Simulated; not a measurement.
**Zr5CdSb2: exchanged sites**

Method: DFT PBE, scalar-relativistic, plane waves, PAW.

### 1 The starting structure

Symmetry: I4/mcm, No. 140, tetragonal system. The conventional cell has a = 11.259 Å, b = 11.259 Å, c = 5.621 Å, α = 90.00°, β = 90.00°, γ = 90.00°. Zr (site symmetry -42m) has 2 Zr at 2.81 Å and 4 Sb at 2.96 Å as nearest neighbours. Zr (site symmetry m) has 4 Sb at 2.99 to 3.23 Å and 2 Cd at 3.02 Å and 3 Zr at 3.15 to 3.32 Å as nearest neighbours. Cd (site symmetry 422) is surrounded by 2 Cd at 2.81 Å and 8 Zr at 3.02 Å. Around Sb (site symmetry m2m) lie 10 Zr at 2.96 to 3.23 Å.

As a file:

```
Zr Cd Sb
1.0
    -5.62931    5.62931    2.81049
     5.62931   -5.62931    2.81049
     5.62931    5.62931   -2.81049
Zr Cd Sb
10 2 4
Direct
  0.75000 0.25000 0.50000
  0.25000 0.75000 0.50000
  0.22380 0.07813 0.30193
  0.77620 0.92187 0.69807
  0.07813 0.77620 0.85433
  0.72380 0.42187 0.14567
  0.92187 0.22380 0.14567
  0.27620 0.57813 0.85433
  0.57813 0.72380 0.30193
  0.42187 0.27620 0.69807
  0.25000 0.25000 0.00000
  0.75000 0.75000 0.00000
  0.66330 0.16330 0.82661
  0.33670 0.83670 0.17339
  0.16330 0.33670 0.50000
  0.83670 0.66330 0.50000
```

It goes back to a database entry, which need not be the stable form.

This cell was relaxed beforehand with the same method: volume 22.27 Å³/atom, gap on the mesh none (metal).

Reference energy of this cell: -84293.5600 eV (16 atoms, 8×8×8 mesh, zero smearing).

### 2 Cell: 1 Cd and 1 Zr atoms exchanged at random in the cell repeated 1 times

In a supercell of the relaxed crystal with 16 atoms, 1 Cd and as many Zr trade places (50 % of the Cd sites); all atoms are shaken by 0.02 Å.

The cell holds 10 Zr, 2 Cd, 4 Sb: a = 8.443 Å, b = 8.443 Å, c = 8.443 Å, α = 96.36°, β = 96.36°, γ = 141.11°.

### 3 Relaxation without symmetry, coarse mesh

A cheap relaxation: coarse mesh, no symmetry, loose thresholds.

input.yaml

```yaml
crystal:
  lattice:
    - [-5.6293065175, 5.6293065175, 2.8104938679]
    - [5.6293065175, -5.6293065175, 2.8104938679]
    - [5.6293065175, 5.6293065175, -2.8104938679]
  atoms:
    - { symbol: Zr, position: [0.7547301324, 0.2530252788, 0.5046630019] }
    - { symbol: Zr, position: [0.2516055899, 0.7524843291, 0.4989245677] }
    - { symbol: Zr, position: [0.2217726273, 0.0773181057, 0.3010375084] }
    - { symbol: Cd, position: [0.779656489, 0.9269297708, 0.6999403102] }
    - { symbol: Zr, position: [0.0768186957, 0.7746380283, 0.854725919] }
    - { symbol: Zr, position: [0.7253556671, 0.4217642934, 0.1472516085] }
    - { symbol: Zr, position: [0.918817117, 0.2204882307, 0.1423088925] }
    - { symbol: Zr, position: [0.2737220056, 0.578651103, 0.8521410694] }
    - { symbol: Zr, position: [0.5804963852, 0.7252648401, 0.2973272503] }
    - { symbol: Zr, position: [0.4258110359, 0.2755467774, 0.69561323] }
    - { symbol: Zr, position: [0.2561817325, 0.2557736548, 0.9999059531] }
    - { symbol: Cd, position: [0.749594572, 0.7489032885, 0.9963169542] }
    - { symbol: Sb, position: [0.6693244945, 0.1672501064, 0.8268817929] }
    - { symbol: Sb, position: [0.3354736835, 0.8385860632, 0.1743571695] }
    - { symbol: Sb, position: [0.163574568, 0.3355497998, 0.4977280064] }
    - { symbol: Sb, position: [0.832352791, 0.6580984364, 0.4980802456] }
  symmetry: { detect: false }
basis:
  ecutwfc: 420
kpoints:
  mp_grid: { grid: [3, 3, 2], shift: [0.0, 0.0, 0.5] }
hamiltonian:
  xc: pbe
scf:
  occupations: { method: gaussian, width: 0.1 }
  lower_state_search: "off"
output:
  forces: true
  stress: true
  eigenvalues: true
relax:
  adjacent_minimum: "off"
  f_tol: 0.04
  max_steps: 50
  cell: { stress_tol: 0.3 }
```

Command:

```bash
> dft run input.yaml --threads 4 --pin off --max-ram 9216MiB --backend cpu --events-out ev --progress --plain --runs-dir out
```

What time and memory should one allow on 4 threads of AMD EPYC 7R43 (Zen 3), shared host?

About 2.1 min, with a peak of 1.5 GiB.
